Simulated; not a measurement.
# C2H6ClNOSi: molecular dynamics

Purpose: to follow the molecule's vibrations and see whether its bonds hold. The start is relaxed first. Runs: 166 steps of 0.25 fs at constant energy, with velocities drawn for 400 K; 166 steps of 1 fs under a Nosé-Hoover thermostat at 500 K; 166 steps of 0.5 fs under a Langevin thermostat at 300 K. SMILES of the start: CNC(=O)[SiH2]Cl.

Program: an electronic-structure code. Level of theory: RKS CAM-B3LYP-D4/STO-3G. These are calculated values, not measurements.

## Step 1: The system as given

Bond lengths: C1–N2 1.429 Å, N2–C3 1.365 Å, C3–O4 1.235 Å, C3–Si5 1.939 Å, Si5–Cl6 2.041 Å, C1–H7 1.060 Å, C1–H8 1.066 Å, C1–H9 1.165 Å, N2–H10 0.992 Å, Si5–H11 1.498 Å, Si5–H12 1.513 Å. Angles (14 of 18 angles, heavy atoms first): C1–N2–C3 121.3°, N2–C3–O4 128.2°, N2–C3–Si5 119.5°, O4–C3–Si5 112.1°, C3–Si5–Cl6 108.5°, C1–N2–H10 119.3°, C3–N2–H10 118.9°, N2–C1–H7 109.6°, N2–C1–H8 110.8°, N2–C1–H9 105.8°, C3–Si5–H11 111.2°, C3–Si5–H12 113.4°, Cl6–Si5–H11 106.8°, Cl6–Si5–H12 107.4°.

As a file:

```xyz
12

C    -1.5288   -1.2766    0.6250
N    -0.5072   -0.6046   -0.1141
C     0.2503    0.3781    0.4557
O     0.2636    0.7458    1.6342
Si    1.6176    1.2611   -0.5982
Cl    1.4417    0.6433   -2.5356
H    -1.7744   -2.1883    0.1440
H    -1.2553   -1.3700    1.6508
H    -2.4515   -0.5656    0.6087
H    -0.4304   -0.7637   -1.0898
H     1.4263    2.7473   -0.5996
H     3.0248    0.9379   -0.1470
```

## Step 2: Relaxing the start

File input.yaml:

```yaml
crystal:
  periodic: [false, false, false]
  atoms:
    - { symbol: C, position_ang: [-1.5288, -1.2766, 0.625] }
    - { symbol: "N", position_ang: [-0.5072, -0.6046, -0.1141] }
    - { symbol: C, position_ang: [0.2503, 0.3781, 0.4557] }
    - { symbol: O, position_ang: [0.2636, 0.7458, 1.6342] }
    - { symbol: Si, position_ang: [1.6176, 1.2611, -0.5982] }
    - { symbol: Cl, position_ang: [1.4417, 0.6433, -2.5356] }
    - { symbol: H, position_ang: [-1.7744, -2.1883, 0.144] }
    - { symbol: H, position_ang: [-1.2553, -1.37, 1.6508] }
    - { symbol: H, position_ang: [-2.4515, -0.5656, 0.6087] }
    - { symbol: H, position_ang: [-0.4304, -0.7637, -1.0898] }
    - { symbol: H, position_ang: [1.4263, 2.7473, -0.5996] }
    - { symbol: H, position_ang: [3.0248, 0.9379, -0.147] }
basis:
  gaussian: { orbitals: STO-3G }
hamiltonian:
  xc: cam_b3lyp
  dispersion: d4
relax:
  f_tol: 0.02
  max_steps: 40
scf:
  lower_state_search: "off"
```

The run is started by

```bash
> dft run input.yaml --threads 1 --pin off --max-ram 2048MiB --backend cpu --events-out ev --progress --plain --runs-dir out
```

The program printed (excerpt; [...] marks lines left out):

```text
Warning: RAYON_NUM_THREADS=1 ignored (pool sized by the plan → 1); use --threads N
[...]
Functional definition: CAM-B3LYP
[...]
626 factors; integrals over basis functions are off by at most 1.3e-5 eV
246 factors; integrals over basis functions are off by at most 7.8e-7 eV
[...]
mean field -25804.01157155 eV, -948.2799346673 hartree, gradient 5.5e-6 eV, S^2 0.000000; 0 other end points of the search recorded, 0 dependent functions left out
[...]
reference -25804.01167430 eV, -948.2799384432 hartree; 32, 32 occupied and 12, 12 virtual orbitals, 626 factors
relax step   1: F+E_penalty+E_count = -25804.26126098 eV  Δ(F+E_penalty+E_count) = +0.000e0 eV  max|allowed force component| = 3.465e0 eV/Å  Δτ_max = 0.0000 Å  (14 SCF iters, accepted)
[...]
relax step   5: F+E_penalty+E_count = -25804.98074547 eV  Δ(F+E_penalty+E_count) = -1.131e-2 eV  max|allowed force component| = 3.614e-1 eV/Å  Δτ_max = 0.0552 Å  (20 SCF iters, accepted)
[...]
relax step   7: F+E_penalty+E_count = -25804.98876738 eV  Δ(F+E_penalty+E_count) = -3.562e-3 eV  max|allowed force component| = 7.447e-2 eV/Å  Δτ_max = 0.0447 Å  (19 SCF iters, accepted)
[...]
relax step   8: F+E_penalty+E_count = -25804.98382131 eV  Δ(F+E_penalty+E_count) = +4.946e-3 eV  max|allowed force component| = 6.148e-1 eV/Å  Δτ_max = 0.1951 Å  (19 SCF iters, rejected (line search))
[...]
relax step   9: F+E_penalty+E_count = -25804.99557333 eV  Δ(F+E_penalty+E_count) = -6.806e-3 eV  max|allowed force component| = 4.416e-2 eV/Å  Δτ_max = 0.0976 Å  (18 SCF iters, accepted)
```

## Step 3: The log goes on: start relaxed

The log, continued:

```text
these checks for a lower state are left out or cut short: stability, starts, cluster_reference, orbital_swaps, neighbouring_geometries, increment
626 factors; integrals over basis functions are off by at most 1.5e-5 eV
246 factors; integrals over basis functions are off by at most 6.3e-7 eV
mean field -25804.74848608 eV, -948.3070157766 hartree, gradient 1.9e-6 eV, S^2 0.000000; 0 other end points of the search recorded, 0 dependent functions left out
the calculation of the forces begins
reference -25804.74858861 eV, -948.3070195444 hartree; 32, 32 occupied and 12, 12 virtual orbitals, 626 factors
relax step  10: F+E_penalty+E_count = -25804.99910553 eV  Δ(F+E_penalty+E_count) = -3.532e-3 eV  max|allowed force component| = 2.088e-1 eV/Å  Δτ_max = 0.0972 Å  (20 SCF iters, accepted)
these checks for a lower state are left out or cut short: stability, starts, cluster_reference, orbital_swaps, neighbouring_geometries, increment
626 factors; integrals over basis functions are off by at most 1.6e-5 eV
246 factors; integrals over basis functions are off by at most 6.3e-7 eV
mean field -25804.75078223 eV, -948.3071001587 hartree, gradient 2.4e-6 eV, S^2 0.000000; 0 other end points of the search recorded, 0 dependent functions left out
the calculation of the forces begins
reference -25804.75088504 eV, -948.3071039367 hartree; 32, 32 occupied and 12, 12 virtual orbitals, 626 factors
relax step  11: F+E_penalty+E_count = -25805.00131430 eV  Δ(F+E_penalty+E_count) = -2.209e-3 eV  max|allowed force component| = 1.700e-1 eV/Å  Δτ_max = 0.0464 Å  (19 SCF iters, accepted)
these checks for a lower state are left out or cut short: stability, starts, cluster_reference, orbital_swaps, neighbouring_geometries, increment
626 factors; integrals over basis functions are off by at most 1.5e-5 eV
246 factors; integrals over basis functions are off by at most 6.4e-7 eV
mean field -25804.75163350 eV, -948.3071314423 hartree, gradient 2.0e-6 eV, S^2 0.000000; 0 other end points of the search recorded, 0 dependent functions left out
the calculation of the forces begins
reference -25804.75173664 eV, -948.3071352326 hartree; 32, 32 occupied and 12, 12 virtual orbitals, 626 factors
relax step  12: F+E_penalty+E_count = -25805.00236698 eV  Δ(F+E_penalty+E_count) = -1.053e-3 eV  max|allowed force component| = 1.240e-1 eV/Å  Δτ_max = 0.0763 Å  (20 SCF iters, accepted)
these checks for a lower state are left out or cut short: stability, starts, cluster_reference, orbital_swaps, neighbouring_geometries, increment
626 factors; integrals over basis functions are off by at most 1.5e-5 eV
246 factors; integrals over basis functions are off by at most 6.4e-7 eV
mean field evaluation 96: about -25804.7528 eV, gradient 2.0e-1 eV
mean field -25804.75299810 eV, -948.3071815905 hartree, gradient 2.0e-6 eV, S^2 0.000000; 0 other end points of the search recorded, 0 dependent functions left out
the calculation of the forces begins
reference -25804.75310069 eV, -948.3071853603 hartree; 32, 32 occupied and 12, 12 virtual orbitals, 626 factors
relax step  13: F+E_penalty+E_count = -25805.00339141 eV  Δ(F+E_penalty+E_count) = -1.024e-3 eV  max|allowed force component| = 9.127e-2 eV/Å  Δτ_max = 0.0889 Å  (19 SCF iters, accepted)
these checks for a lower state are left out or cut short: stability, starts, cluster_reference, orbital_swaps, neighbouring_geometries, increment
626 factors; integrals over basis functions are off by at most 1.5e-5 eV
246 factors; integrals over basis functions are off by at most 6.4e-7 eV
mean field -25804.75402585 eV, -948.3072193597 hartree, gradient 2.8e-6 eV, S^2 0.000000; 0 other end points of the search recorded, 0 dependent functions left out
the calculation of the forces begins
reference -25804.75412868 eV, -948.3072231383 hartree; 32, 32 occupied and 12, 12 virtual orbitals, 626 factors
relax step  14: F+E_penalty+E_count = -25805.00485056 eV  Δ(F+E_penalty+E_count) = -1.459e-3 eV  max|allowed force component| = 5.520e-2 eV/Å  Δτ_max = 0.0382 Å  (19 SCF iters, accepted)
these checks for a lower state are left out or cut short: stability, starts, cluster_reference, orbital_swaps, neighbouring_geometries, increment
626 factors; integrals over basis functions are off by at most 1.5e-5 eV
246 factors; integrals over basis functions are off by at most 6.4e-7 eV
mean field -25804.75447117 eV, -948.3072357247 hartree, gradient 2.6e-6 eV, S^2 0.000000; 0 other end points of the search recorded, 0 dependent functions left out
the calculation of the forces begins
reference -25804.75457409 eV, -948.3072395069 hartree; 32, 32 occupied and 12, 12 virtual orbitals, 626 factors
relax step  15: F+E_penalty+E_count = -25805.00509069 eV  Δ(F+E_penalty+E_count) = -2.401e-4 eV  max|allowed force component| = 3.121e-2 eV/Å  Δτ_max = 0.0121 Å  (20 SCF iters, accepted)
these checks for a lower state are left out or cut short: stability, starts, cluster_reference, orbital_swaps, neighbouring_geometries, increment
626 factors; integrals over basis functions are off by at most 1.5e-5 eV
246 factors; integrals over basis functions are off by at most 6.4e-7 eV
mean field -25804.75448094 eV, -948.3072360836 hartree, gradient 1.7e-6 eV, S^2 0.000000; 0 other end points of the search recorded, 0 dependent functions left out
the calculation of the forces begins
reference -25804.75458385 eV, -948.3072398655 hartree; 32, 32 occupied and 12, 12 virtual orbitals, 626 factors
relax step  16: F+E_penalty+E_count = -25805.00518918 eV  Δ(F+E_penalty+E_count) = -9.850e-5 eV  max|allowed force component| = 1.172e-2 eV/Å  Δτ_max = 0.0038 Å  (14 SCF iters, accepted)
Total energy: -25805.00529210 eV, -948.3164532237 hartree
Atom 0 at    -1.552464    -1.224729     0.573366 Å, force     0.005714    -0.004878    -0.000153 eV/Å
Atom 1 at    -0.417951    -0.573890    -0.110803 Å, force     0.005192     0.004096    -0.002458 eV/Å
Atom 2 at     0.363721     0.396215     0.571566 Å, force     0.007401    -0.003472    -0.011725 eV/Å
Atom 3 at     0.242934     0.609158     1.798886 Å, force    -0.003921    -0.000676     0.005730 eV/Å
Atom 4 at     1.637065     1.257154    -0.574567 Å, force    -0.002161    -0.000213     0.007486 eV/Å
Atom 5 at     1.139965     0.710516    -2.547615 Å, force     0.002983     0.001796     0.005028 eV/Å
Atom 6 at    -1.514083    -2.320390     0.455111 Å, force    -0.000052    -0.005068     0.002164 eV/Å
Atom 7 at    -1.455978    -0.967539     1.639886 Å, force     0.004129     0.004594     0.009361 eV/Å
Atom 8 at    -2.525515    -0.860386     0.200904 Å, force    -0.011252     0.004243    -0.008566 eV/Å
Atom 9 at    -0.383878    -0.583322    -1.150382 Å, force    -0.004653     0.001370     0.000220 eV/Å
Atom 10 at     1.557364     2.693670    -0.490115 Å, force    -0.001087    -0.002228    -0.003352 eV/Å
Atom 11 at     2.985520     0.808244    -0.332136 Å, force    -0.002293     0.000436    -0.003734 eV/Å
Dipole moment:    -0.021514    -0.004235     0.089058 e Å
Checks for a lower state left out: stability, starts, cluster_reference, orbital_swaps, neighbouring_geometries, increment
```

Wall time 33 s (1 thread of Intel Xeon 6975P-C (Granite Rapids), shared host); peak memory 0.19 GiB.

The steps of the relaxation:

```csv
step,energy from step 1 (eV),largest force component (eV/Å)
1,0.0000,3.4655
2,-0.6017,1.5043
3,-0.6787,0.9980
4,-0.7082,0.7290
5,-0.7195,0.3614
6,-0.7239,0.1124
7,-0.7275,0.0745
8x,-0.7226,0.6148
9,-0.7343,0.0442
10,-0.7378,0.2088
11,-0.7401,0.1700
12,-0.7411,0.1240
13,-0.7421,0.0913
14,-0.7436,0.0552
15,-0.7438,0.0312
16,-0.7439,0.0117
```

Step 1 is the start. 1 step was tried and not accepted (marked x).

After: Bond lengths: C1–N2 1.476 Å, N2–C3 1.420 Å, C3–O4 1.251 Å, C3–Si5 1.917 Å, Si5–Cl6 2.107 Å, C1–H7 1.103 Å, C1–H8 1.101 Å, C1–H9 1.104 Å, N2–H10 1.040 Å, Si5–H11 1.441 Å, Si5–H12 1.442 Å. Angles (14 of 18 angles, heavy atoms first): C1–N2–C3 120.1°, N2–C3–O4 122.3°, N2–C3–Si5 112.6°, O4–C3–Si5 125.0°, C3–Si5–Cl6 106.7°, C1–N2–H10 119.0°, C3–N2–H10 117.9°, N2–C1–H7 111.2°, N2–C1–H8 106.2°, N2–C1–H9 112.1°, C3–Si5–H11 112.1°, C3–Si5–H12 112.4°, Cl6–Si5–H11 107.5°, Cl6–Si5–H12 107.3°.

## Step 4: Run 1

166 steps of 0.25 fs at constant energy, with velocities drawn for 400 K, from the relaxed start.

File input.yaml:

```yaml
crystal:
  periodic: [false, false, false]
  atoms:
    - { symbol: C, position_ang: [-1.552464, -1.224729, 0.573366] }
    - { symbol: "N", position_ang: [-0.417951, -0.57389, -0.110803] }
    - { symbol: C, position_ang: [0.363721, 0.396215, 0.571566] }
    - { symbol: O, position_ang: [0.242934, 0.609158, 1.798886] }
    - { symbol: Si, position_ang: [1.637065, 1.257154, -0.574567] }
    - { symbol: Cl, position_ang: [1.139965, 0.710516, -2.547615] }
    - { symbol: H, position_ang: [-1.514083, -2.32039, 0.455111] }
    - { symbol: H, position_ang: [-1.455978, -0.967539, 1.639886] }
    - { symbol: H, position_ang: [-2.525515, -0.860386, 0.200904] }
    - { symbol: H, position_ang: [-0.383878, -0.583322, -1.150382] }
    - { symbol: H, position_ang: [1.557364, 2.69367, -0.490115] }
    - { symbol: H, position_ang: [2.98552, 0.808244, -0.332136] }
basis:
  gaussian: { orbitals: STO-3G }
hamiltonian:
  xc: cam_b3lyp
  dispersion: d4
md:
  timestep: 0.25
  n_steps: 166
  ensemble: nve
  temperature: 400.0
  initial_velocities: maxwell_boltzmann
  seed: 652058
scf:
  lower_state_search: "off"
```

The run is started by

```bash
> dft run input.yaml --threads 1 --pin off --max-ram 2048MiB --backend cpu --events-out ev --progress --plain --runs-dir out
```

The program printed (excerpt; [...] marks lines left out):

```text
Warning: RAYON_NUM_THREADS=1 ignored (pool sized by the plan → 1); use --threads N
[...]
[... 1 set-up line as earlier in the session ...]
[...]
625 factors; integrals over basis functions are off by at most 1.1e-5 eV
246 factors; integrals over basis functions are off by at most 6.4e-7 eV
[...]
mean field -25804.75450750 eV, -948.3072370599 hartree, gradient 3.4e-6 eV, S^2 0.000000; 0 other end points of the search recorded, 0 dependent functions left out
[...]
md step    80: t =    20.00 fs  T =   268.9 K  F+E_penalty+E_count = -25804.83557192 eV  E_kin = 0.347610 eV  conserved = -25804.48796212 eV  (14 SCF iters)
md step    81: t =    20.25 fs  T =   259.9 K  F+E_penalty+E_count = -25804.82386138 eV  E_kin = 0.335970 eV  conserved = -25804.48789181 eV  (14 SCF iters)
md step    82: t =    20.50 fs  T =   249.5 K  F+E_penalty+E_count = -25804.81033490 eV  E_kin = 0.322519 eV  conserved = -25804.48781620 eV  (14 SCF iters)
```

## Step 5: The log goes on: dynamics from the start

The log, continued (excerpt; [...] marks lines left out):

```text
md step    83: t =    20.75 fs  T =   238.6 K  F+E_penalty+E_count = -25804.79618337 eV  E_kin = 0.308440 eV  conserved = -25804.48774384 eV  (14 SCF iters)
[...]
md step   104: t =    26.00 fs  T =   122.8 K  F+E_penalty+E_count = -25804.64623289 eV  E_kin = 0.158706 eV  conserved = -25804.48752674 eV  (15 SCF iters)
[...]
Atom 9 at    -0.413778    -0.752180    -1.037775 Å, force    -0.036528    -0.042620    -0.407899 eV/Å
Atom 10 at     1.487388     2.607201    -0.323061 Å, force     0.253687     0.148512    -0.382257 eV/Å
Atom 11 at     2.868169     0.637121    -0.274323 Å, force     0.295719     0.235657    -0.248254 eV/Å
Dipole moment:    -0.054701    -0.044623     0.013759 e Å
Checks for a lower state left out: stability, starts, cluster_reference, orbital_swaps, neighbouring_geometries, increment
```

Wall time 4.2 min (1 thread of Intel Xeon 6975P-C (Granite Rapids), shared host); peak memory 0.12 GiB.

## Step 6: What the atoms did

One step in 9; energies are changes from step 0:

```csv
time (fs),T (K),potential energy change (meV/atom),total energy change (meV/atom)
0.0,400,0.0,0.00
2.2,274,13.6,0.05
4.5,206,20.9,0.02
6.8,121,30.1,0.06
9.0,207,20.8,0.02
11.2,202,21.4,0.04
13.5,207,20.8,0.03
15.8,200,21.6,0.04
18.0,237,17.6,0.03
20.2,260,15.1,0.02
22.5,199,21.7,0.04
24.8,166,25.2,0.03
27.0,135,28.6,0.05
29.2,243,16.9,0.01
31.5,227,18.6,0.04
33.8,241,17.2,0.02
36.0,152,26.7,0.06
38.2,215,20.0,0.02
40.5,199,21.7,0.05
41.5,203,21.3,0.04
```

time (fs), T (K) and a bar:
```
      0.0        400 ##############################
      1.8        308 ####################
      3.5        225 ###########
      5.5        169 #####
      7.2        121 
      9.0        207 #########
     10.8        217 ##########
     12.8        192 ########
     14.5        219 ###########
     16.2        192 ########
     18.0        237 #############
     19.8        276 #################
     21.8        205 #########
     23.5        198 ########
     25.2        146 ###
     27.0        135 ##
     28.8        232 ############
     30.8        229 ############
     32.5        241 #############
     34.2        225 ###########
     36.0        152 ###
     38.0        206 #########
     39.8        213 ##########
     41.5        203 #########
```

[end of part 1 of 3]
